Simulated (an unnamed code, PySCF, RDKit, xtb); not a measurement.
# ZrH3BrO3: ranking a sample of isomers

Which of a sample of isomers of ZrH3BrO3 is the most stable in the gas at 298.15 K, and what are its properties? The sample is small against all isomers, and the most stable one of this formula need not be in it. One structure proposed beforehand is put among the starts (marked given), to see whether the search confirms or beats it.

The funnel: GFN2-xTB relaxations, single points with a density functional, relaxations at PBE0-D4/def2-SVP, harmonic vibrations (at GFN2-xTB), and a last energy at a higher level. All values are calculated.

1 further run of the same task is left out (set aside as unsound or not needed).

## 1. Possible bonding patterns

Isomers were drawn by moving bonds and hydrogen atoms under normal valences; this is a sample, not all of them. O–O, O–halogen and N–halogen bonds and N–N–N chains are not drawn. That gives 1 candidate.

```
label                    SMILES     spin
 c147  [OH][Zr]([OH])([OH])[Br]  singlet
```

Candidates are built by distance geometry, with a force field where one applies, in up to four conformers (letters a to d). 6 more come from a given structure, shaken or with two atoms exchanged.

## 2. First filter: tight binding

All 10 starts are relaxed the same way. One of them, c343 (given structure with two atoms exchanged), in full:

Input file start.xyz:

```xyz
8
c343
Br    -0.617300    -0.266160     2.890440
O     -0.878950     1.516830    -0.197060
O     -0.102100    -0.044110     0.472220
O      1.747680     0.044700     0.227450
Zr    -0.774150    -1.519550    -0.453260
H     -0.935250     1.954990    -1.051640
H     -0.773520    -1.840940    -1.360290
H      2.333590     0.154230    -0.527860
```

The run is started by

```console
$ xtb start.xyz --gfn 2 --opt --uhf 2
```

The log of the run, shortened:

```text
* xtb version 6.7.1
[...]
          :  # basis functions                  35          :
[...]
          :  # electrons                        32          :
[...]
          :  Hamiltonian                  GFN2-xTB          :
[...]
          :  net charge                          0          :
          :  unpaired electrons                  2          :
[...]
   *** convergence criteria satisfied after 41 iterations ***
[...]
   *** GEOMETRY OPTIMIZATION CONVERGED AFTER 55 ITERATIONS ***
[...]
   *** convergence criteria satisfied after 3 iterations ***
[...]
         ::                     SUMMARY                     ::
         :::::::::::::::::::::::::::::::::::::::::::::::::::::
         :: total energy             -19.448674277569 Eh    ::
         :: gradient norm              0.000771415214 Eh/a0 ::
         :: HOMO-LUMO gap              4.041015515355 eV    ::
         ::.................................................::
         :: SCC energy               -19.523583056333 Eh    ::
         :: -> isotropic ES            0.110932937649 Eh    ::
         :: -> anisotropic ES         -0.019745627206 Eh    ::
         :: -> anisotropic XC         -0.024789464346 Eh    ::
         :: -> dispersion             -0.004647193342 Eh    ::
         :: repulsion energy           0.074908778763 Eh    ::
         :: add. restraining           0.000000000000 Eh    ::
         :: total charge              -0.000000000000 e     ::
         :::::::::::::::::::::::::::::::::::::::::::::::::::::
[...]
        17        1.0000           -0.4158085             -11.3147 (HOMO)
        18                         -0.2673040              -7.2737 (LUMO)
[...]
     #   Z          covCN         q      C6AA      α(0)
     1  35          0.756    -0.072   186.397    22.011
     2   8          1.507    -0.639    26.243     6.909
     3   8          0.702    -0.512    24.122     6.581
     4   8          1.507    -0.576    24.731     6.707
     5  40          3.727     1.234    98.651    23.900
     6   1          0.810     0.318     0.668     1.283
     7   1          0.841    -0.103     5.725     3.751
     8   1          0.826     0.350     0.586     1.201
[...]
     #   Z sym  total        # sym  WBO       # sym  WBO       # sym  WBO
 ---------------------------------------------------------------------------
     1  35      1.326 --     5      0.879     3      0.164     2      0.114
     2   8      1.990 --     6      0.855     5      0.795     1      0.114
     3   8      1.776 --     5      1.062     4      0.384     1      0.164
     4   8      2.046 --     8      0.837     5      0.649     3      0.384
     5  40      4.060 --     3      1.062     1      0.879     2      0.795
                             4      0.649     7      0.606
     6   1      0.898 --     2      0.855
     7   1      0.879 --     5      0.606
     8   1      0.877 --     4      0.837
 ---------------------------------------------------------------------------
[...]
molecular dipole:
                 x           y           z       tot (Debye)
 q only:       -0.636      -0.518      -0.208
   full:       -0.312      -0.074      -1.990       5.124
molecular quadrupole (traceless):
[...]
          | TOTAL ENERGY              -19.448674277569 Eh   |
          | GRADIENT NORM               0.000771415214 Eh/α |
          | HOMO-LUMO GAP               4.041015515355 eV   |
           -------------------------------------------------
[...]
```

## 3. Distinct minima at GFN2-xTB

10 of the 10 relaxations converged; 7 ended on a minimum already found. 3 distinct structures remain:

```
label    start                SMILES after     spin  energy (kcal/mol)
c147d    drawn    [OH][Zr]([OH])([OH])[Br]  singlet                0.0
c147b    drawn    [OH][Zr]([OH])([OH])[Br]  singlet                1.1
 c343  altered  [O][ZrH]([OH])([OH])[Br] ‡  triplet              104.7
```

‡ marks the bonded skeleton alone, with all bonds drawn single: no Lewis structure was assigned that passes a check against the bond lengths.

GFN2-xTB has no spin polarisation, so it can't rank spin states and is rough for open shells.

## 4. Single points on the low minima

A choice of the minima (the low ones first, few conformers of a pattern, up to a cap) and the lowest that fell apart get a single point at r2SCAN-D4/def2-SVP on the tight-binding geometry, and one at HF/STO-3G for comparison. The lowest singlets are also tried as triplets at the same geometry (label ending in t). The first, c147d:

Input file input.yaml:

```yaml
basis:
  gaussian: {orbitals: def2-SVP}
crystal:
  periodic: [false, false, false]
  atoms:
    - symbol: Br
      position_ang: [1.711653, 3.175933, 2.032413]
    - symbol: O
      position_ang: [-1.226524, 1.175398, 1.663035]
    - symbol: O
      position_ang: [0.735010, 1.040087, -0.661853]
    - symbol: O
      position_ang: [-0.996223, 3.516180, -0.273387]
    - symbol: Zr
      position_ang: [-0.050119, 2.166100, 0.603961]
    - symbol: H
      position_ang: [-1.996605, 0.617616, 1.516220]
    - symbol: H
      position_ang: [0.433942, 0.494571, -1.394941]
    - symbol: H
      position_ang: [-1.747186, 3.563349, -0.872901]
output: {orbitals: {seedname: orbitals}}
hamiltonian: {xc: {name: r2SCAN}, dispersion: d4}
scf: {lower_state_search: off}
```

The run is started by

```console
$ dft run input.yaml --threads 2 --pin off --max-ram 5220MiB --events-out events.jsonl --progress --plain --runs-dir runs
```

The log of the run, shortened:

```text
Warning: RAYON_NUM_THREADS=2 ignored (pool sized by the plan → 2); use --threads N
Functional definition: r2SCAN
  name "r2SCAN"
[...]
1226 factors; their error is unknown
[...]
mean field -77508.13766312 eV, -2848.3715222169 hartree, gradient 6.6e-6 eV, S^2 0.000000; 0 other end points of the search recorded, 0 dependent functions left out
reference -77508.13769539 eV, -2848.3715234030 hartree; 37, 37 occupied and 83, 83 virtual orbitals, 1226 factors
Total energy: -77508.18473311 eV, -2848.3732520072 hartree
Checks for a lower state left out: stability, starts, cluster_reference, orbital_swaps, neighbouring_geometries, increment
```

Wall time 3.3 s (2 threads of Arm Neoverse V2, shared host); peak memory 0.15 GiB.

Relative energies in kcal/mol, each column from its lowest structure that stays in one piece:

```
 label                      SMILES     spin  GFN2-xTB  HF/STO-3G  r2SCAN-D4/def2-SVP
 c147d    [OH][Zr]([OH])([OH])[Br]  singlet       0.0        0.0                 0.0
 c147b    [OH][Zr]([OH])([OH])[Br]  singlet       1.1        6.3                 2.9
  c343  [O][ZrH]([OH])([OH])[Br] ‡  triplet     104.7      127.1               146.2
c147dt    [OH][Zr]([OH])([OH])[Br]  triplet         –          –               150.8
```

‡ marks the bonded skeleton alone, with all bonds drawn single: no Lewis structure was assigned that passes a check against the bond lengths.

## 5. Third filter: density-functional geometries

3 candidates are relaxed at PBE0-D4/def2-SVP (chosen among the lowest in one piece, with other spins of them); 1 did not finish. The first, c147d:

Input file input.yaml:

```yaml
crystal:
  periodic: [false, false, false]
  atoms:
    - {symbol: Br, position_ang: [1.711653, 3.175933, 2.032413]}
    - {symbol: O, position_ang: [-1.226524, 1.175398, 1.663035]}
    - {symbol: O, position_ang: [0.735010, 1.040087, -0.661853]}
    - {symbol: O, position_ang: [-0.996223, 3.516180, -0.273387]}
    - {symbol: Zr, position_ang: [-0.050119, 2.166100, 0.603961]}
    - {symbol: H, position_ang: [-1.996605, 0.617616, 1.516220]}
    - {symbol: H, position_ang: [0.433942, 0.494571, -1.394941]}
    - {symbol: H, position_ang: [-1.747186, 3.563349, -0.872901]}
basis:
  gaussian:
    orbitals: def2-SVP
total_charge: 0
hamiltonian:
  xc: {name: PBE0}
  dispersion: d4
scf:
  lower_state_search: off
relax:
  f_tol: 0.006
```

The run is started by

```console
$ dft run input.yaml --threads 2 --pin off --max-ram 5220MiB --events-out events.jsonl --progress --plain --runs-dir runs
```

The log of the run, shortened:

```text
Warning: RAYON_NUM_THREADS=2 ignored (pool sized by the plan → 2); use --threads N
[...]
Functional definition: PBE0
  name "PBE0"
[...]
1263 factors; integrals over basis functions are off by at most 1.8e-4 eV
[...]
mean field -77495.63067280 eV, -2847.9118988003 hartree, gradient 3.0e-6 eV, S^2 0.000000; 0 other end points of the search recorded, 0 dependent functions left out
[...]
reference -77495.63073645 eV, -2847.9119011394 hartree; 37, 37 occupied and 83, 83 virtual orbitals, 1263 factors
relax step   1: F+E_penalty+E_count = -77495.79916471 eV  Δ(F+E_penalty+E_count) = +0.000e0 eV  max|allowed force component| = 1.675e0 eV/Å  Δτ_max = 0.0000 Å  (16 SCF iters, accepted)
[...]
relax step   3: F+E_penalty+E_count = -77496.10154684 eV  Δ(F+E_penalty+E_count) = -5.306e-2 eV  max|allowed force component| = 2.993e-1 eV/Å  Δτ_max = 0.0762 Å  (21 SCF iters, accepted)
[...]
Total energy: -77496.26127716 eV, -2847.9350730831 hartree
Atom 0 at     1.619178     3.122120     1.957208 Å, force     0.000319     0.000204     0.000264 eV/Å
Atom 1 at    -1.365729     1.067222     1.592735 Å, force     0.000199    -0.000228    -0.000012 eV/Å
Atom 2 at     0.639690     0.955224    -0.801406 Å, force     0.000035     0.000269    -0.000205 eV/Å
Atom 3 at    -1.150913     3.481438    -0.379965 Å, force    -0.000159     0.000104     0.000308 eV/Å
Atom 4 at    -0.185984     2.086792     0.493638 Å, force     0.000191     0.000026     0.000131 eV/Å
Atom 5 at    -1.995577     0.537437     2.078506 Å, force    -0.000366     0.000001    -0.000026 eV/Å
Atom 6 at     0.982057     0.374083    -1.478469 Å, force    -0.000113    -0.000340    -0.000074 eV/Å
Atom 7 at    -1.678774     4.124918    -0.849699 Å, force    -0.000104    -0.000037    -0.000385 eV/Å
Dipole moment:    -0.607845    -0.348550    -0.492774 e Å
Checks for a lower state left out: stability, starts, cluster_reference, orbital_swaps, neighbouring_geometries, increment
```

It took 33 s on 2 threads of Arm Neoverse V2, shared host; peak memory 0.26 GiB.

Energy change by step (eV): 0.0000, -0.2493, -0.3024, -0.4000, 0.0456, -0.4306, -0.4463, -0.4607, -0.4619, -0.4620, -0.4620.

After the run. Bond lengths: Br1–Zr5 2.544 Å, O2–Zr5 1.908 Å, O3–Zr5 1.908 Å, O4–Zr5 1.908 Å, O2–H6 0.956 Å, O3–H7 0.956 Å, O4–H8 0.956 Å. Angles: Br1–Zr5–O2 109.0°, Br1–Zr5–O3 109.0°, Br1–Zr5–O4 109.0°, O2–Zr5–O3 110.0°, O2–Zr5–O4 110.0°, O3–Zr5–O4 110.0°, Zr5–O2–H6 175.3°, Zr5–O3–H7 175.3°, Zr5–O4–H8 175.3°.

## 6. Ranking at PBE0-D4/def2-SVP

```
label     spin  r2SCAN-D4/def2-SVP (kcal/mol)  PBE0-D4/def2-SVP, relaxed (kcal/mol)  time                   note
c147d  singlet                            0.0                                   0.0  33 s                       
c147b  singlet                            2.9                                   0.0  28 s  same minimum as c147d
```

c147d: Bond lengths: Br1–Zr5 2.544 Å, O2–Zr5 1.908 Å, O3–Zr5 1.908 Å, O4–Zr5 1.908 Å, O2–H6 0.956 Å, O3–H7 0.956 Å, O4–H8 0.956 Å. Angles: Br1–Zr5–O2 109.0°, Br1–Zr5–O3 109.0°, Br1–Zr5–O4 109.0°, O2–Zr5–O3 110.0°, O2–Zr5–O4 110.0°, O3–Zr5–O4 110.0°, Zr5–O2–H6 175.3°, Zr5–O3–H7 175.3°, Zr5–O4–H8 175.3°.

c147b: Bond lengths: Br1–Zr5 2.544 Å, O2–Zr5 1.908 Å, O3–Zr5 1.908 Å, O4–Zr5 1.908 Å, O2–H6 0.956 Å, O3–H7 0.956 Å, O4–H8 0.956 Å. Angles: Br1–Zr5–O2 108.9°, Br1–Zr5–O3 109.0°, Br1–Zr5–O4 109.0°, O2–Zr5–O3 109.9°, O2–Zr5–O4 110.0°, O3–Zr5–O4 110.0°, Zr5–O2–H6 175.4°, Zr5–O3–H7 175.1°, Zr5–O4–H8 175.2°.

## 7. Harmonic analysis of the finalists

The lowest few in one piece go on as finalists. In this search the thermal terms come from GFN2-xTB at its own nearest minimum. The first, c147d:

Input file start.xyz:

```xyz
8
c147d
Br     1.619178     3.122120     1.957208
O     -1.365729     1.067222     1.592735
O      0.639690     0.955224    -0.801406
O     -1.150913     3.481438    -0.379965
Zr    -0.185984     2.086792     0.493638
H     -1.995577     0.537437     2.078506
H      0.982057     0.374083    -1.478469
H     -1.678774     4.124918    -0.849699
```

The run is started by

```console
$ xtb start.xyz --gfn 2 --ohess tight
```

The log of the run, shortened:

```text
* xtb version 6.7.1
[...]
          :  # basis functions                  35          :
[...]
          :  # electrons                        32          :
[...]
          :  Hamiltonian                  GFN2-xTB          :
[...]
          :  net charge                          0          :
          :  unpaired electrons                  0          :
[...]
   *** convergence criteria satisfied after 13 iterations ***
[...]
   *** GEOMETRY OPTIMIZATION CONVERGED AFTER 21 ITERATIONS ***
[...]
   *** convergence criteria satisfied after 3 iterations ***
[...]
         ::                     SUMMARY                     ::
         :::::::::::::::::::::::::::::::::::::::::::::::::::::
         :: total energy             -19.615468935543 Eh    ::
         :: gradient norm              0.000050419459 Eh/a0 ::
         :: HOMO-LUMO gap              4.253718555252 eV    ::
         ::.................................................::
         :: SCC energy               -19.714833723635 Eh    ::
         :: -> isotropic ES            0.145303961204 Eh    ::
         :: -> anisotropic ES         -0.017657845915 Eh    ::
         :: -> anisotropic XC         -0.024228665921 Eh    ::
         :: -> dispersion             -0.004130653194 Eh    ::
         :: repulsion energy           0.099364788092 Eh    ::
         :: add. restraining           0.000000000000 Eh    ::
         :: total charge              -0.000000000000 e     ::
         :::::::::::::::::::::::::::::::::::::::::::::::::::::
[...]
        16        2.0000           -0.4186080             -11.3909 (HOMO)
        17                         -0.2622868              -7.1372 (LUMO)
[...]
     #   Z          covCN         q      C6AA      α(0)
     1  35          0.758    -0.220   190.594    22.257
     2   8          1.507    -0.663    26.849     6.988
     3   8          1.507    -0.663    26.849     6.988
     4   8          1.507    -0.663    26.849     6.988
     5  40          2.974     1.287    97.720    23.787
     6   1          0.842     0.307     0.694     1.306
     7   1          0.842     0.307     0.694     1.306
     8   1          0.842     0.307     0.694     1.306
[...]
          | TOTAL ENERGY              -19.615468935544 Eh   |
          | TOTAL ENTHALPY            -19.570109263299 Eh   |
          | TOTAL FREE ENERGY         -19.616871447753 Eh   |
          | GRADIENT NORM               0.000050418326 Eh/α |
[...]
```

## 8. Zero-point energy and free-energy terms

As xtb prints them, at 298.15 K, with its own treatment of low modes:

```
label                    SMILES     spin  lowest mode (cm⁻¹)  zero-point (kcal/mol)  G − E (kcal/mol)
c147d  [OH][Zr]([OH])([OH])[Br]  singlet                  95                   21.5              -0.9
```

## 9. Last filter: a higher level

Single points at CCSD(T)/def2-SVP + MP2/def2-TZVPP - MP2/def2-SVP on the refined geometries decide the order.

c147d, CCSD(T)/def2-SVP:

Input file input.yaml:

```yaml
basis:
  gaussian:
    orbitals: def2-SVP
crystal:
  periodic: [false, false, false]
  atoms:
    - symbol: Br
      position_ang: [1.619178, 3.122120, 1.957208]
    - symbol: O
      position_ang: [-1.365729, 1.067222, 1.592735]
    - symbol: O
      position_ang: [0.639690, 0.955224, -0.801406]
    - symbol: O
      position_ang: [-1.150913, 3.481438, -0.379965]
    - symbol: Zr
      position_ang: [-0.185984, 2.086792, 0.493638]
    - symbol: H
      position_ang: [-1.995577, 0.537437, 2.078506]
    - symbol: H
      position_ang: [0.982057, 0.374083, -1.478469]
    - symbol: H
      position_ang: [-1.678774, 4.124918, -0.849699]
correlation:
  method: ccsd_t
  frozen_orbitals: {Br: 9, O: 1, H: 0, Zr: 0}
```

The run is started by

```console
$ dft run input.yaml --threads 2 --pin off --max-ram 5220MiB --events-out events.jsonl --progress --plain --runs-dir runs
```

The log of the run, shortened:

```text
Warning: RAYON_NUM_THREADS=2 ignored (pool sized by the plan → 2); use --threads N
Functional definition: HF
  name "HF"
[...]
1179 factors; integrals over basis functions are off by at most 4.9e-4 eV
[...]
mean field -77418.48701098 eV, -2845.0769215182 hartree, gradient 1.8e-6 eV, S^2 0.000000; 0 other end points of the search recorded, 0 dependent functions left out
12 core orbitals not correlated: weight in the atoms' cores, before any rotation towards them, 1.000 or more for the frozen orbitals, at most 0.000 for the correlated occupied ones
reference -77418.48701098 eV, -2845.0769215182 hartree; 25, 25 occupied and 83, 83 virtual orbitals, 1179 factors
second order -28.39163563 eV of doubles, -0.00000000 eV of singles
cycle   1  -27.70977937 eV  change    6.8e-1 eV  update   1.6e-1
[...]
cycle   9  -28.56390841 eV  change   -4.2e-5 eV  update   3.2e-5
perturbative correction -0.79367402 eV, -0.0291669824 hartree
Total energy: -77447.84459341 eV, -2846.1557927734 hartree
```

It took 35 s on 2 threads of Arm Neoverse V2, shared host; peak memory 0.78 GiB.

## 10. c147d at MP2/def2-TZVPP

Input file input.yaml:

```yaml
crystal:
  periodic: [false, false, false]
  atoms:
    - {symbol: Br, position_ang: [1.619178, 3.122120, 1.957208]}
    - {symbol: O, position_ang: [-1.365729, 1.067222, 1.592735]}
    - {symbol: O, position_ang: [0.639690, 0.955224, -0.801406]}
    - {symbol: O, position_ang: [-1.150913, 3.481438, -0.379965]}
    - {symbol: Zr, position_ang: [-0.185984, 2.086792, 0.493638]}
    - {symbol: H, position_ang: [-1.995577, 0.537437, 2.078506]}
    - {symbol: H, position_ang: [0.982057, 0.374083, -1.478469]}
    - {symbol: H, position_ang: [-1.678774, 4.124918, -0.849699]}
basis:
  gaussian:
    orbitals: def2-TZVPP
correlation:
  method: mp2
  frozen_orbitals: {Br: 9, O: 1, H: 0, Zr: 0}
```

The run is started by

```console
$ dft run input.yaml --threads 2 --pin off --max-ram 5220MiB --events-out events.jsonl --progress --plain --runs-dir runs
```

The log of the run:

```text
Warning: RAYON_NUM_THREADS=2 ignored (pool sized by the plan → 2); use --threads N
Functional definition: HF
  name "HF"
  exchange = exact_x
  correlation = 0
1554 factors; integrals over basis functions are off by at most 5.1e-4 eV
mean field evaluation 1: about -77427.0517 eV, gradient 6.9e1 eV
mean field evaluation 2: about -77427.1984 eV, gradient 7.0e1 eV
mean field evaluation 4: about -77435.0921 eV, gradient 3.1e0 eV
mean field evaluation 8: about -77435.1546 eV, gradient 2.0e-1 eV
mean field evaluation 16: about -77435.1548 eV, gradient 1.0e-6 eV
mean field -77435.15479085 eV, -2845.6894511305 hartree, gradient 1.0e-6 eV, S^2 0.000000; 0 other end points of the search recorded, 0 dependent functions left out
12 core orbitals not correlated: weight in the atoms' cores, before any rotation towards them, 1.000 or more for the frozen orbitals, at most 0.000 for the correlated occupied ones
reference -77435.15479085 eV, -2845.6894511305 hartree; 25, 25 occupied and 202, 202 virtual orbitals, 1554 factors
second order -36.71792297 eV of doubles, -0.00000000 eV of singles
Total energy: -77471.87271381 eV, -2847.0388099113 hartree
```

Wall time 6.6 s (2 threads of Arm Neoverse V2, shared host); peak memory 0.6 GiB.

## 11. Free energies and the winner

Energies in kcal/mol from c147d; G adds the thermal terms to the CCSD(T)/def2-SVP + MP2/def2-TZVPP - MP2/def2-SVP energy. The columns left of the relaxed level are at the tight-binding geometries.

```
label                    SMILES     spin  GFN2-xTB  HF/STO-3G  r2SCAN-D4/def2-SVP  PBE0-D4/def2-SVP  HF/def2-SVP  MP2/def2-SVP  CCSD(T)/def2-SVP + MP2/def2-TZVPP - MP2/def2-SVP    G  share at equilibrium     T1
c147d  [OH][Zr]([OH])([OH])[Br]  singlet       0.0        0.0                 0.0               0.0          0.0           0.0                                               0.0  0.0               100.0 %  0.016
```

Lowest found: c147d, `[OH][Zr]([OH])([OH])[Br]`, a singlet. Bond lengths: Br1–Zr5 2.544 Å, O2–Zr5 1.908 Å, O3–Zr5 1.908 Å, O4–Zr5 1.908 Å, O2–H6 0.956 Å, O3–H7 0.956 Å, O4–H8 0.956 Å. Angles: Br1–Zr5–O2 109.0°, Br1–Zr5–O3 109.0°, Br1–Zr5–O4 109.0°, O2–Zr5–O3 110.0°, O2–Zr5–O4 110.0°, O3–Zr5–O4 110.0°, Zr5–O2–H6 175.3°, Zr5–O3–H7 175.3°, Zr5–O4–H8 175.3°.

```xyz
8

Br    1.6192    3.1221    1.9572
O    -1.3657    1.0672    1.5927
O     0.6397    0.9552   -0.8014
O    -1.1509    3.4814   -0.3800
Zr   -0.1860    2.0868    0.4936
H    -1.9956    0.5374    2.0785
H     0.9821    0.3741   -1.4785
H    -1.6788    4.1249   -0.8497
```

(Part 1 of 2 ends here.)
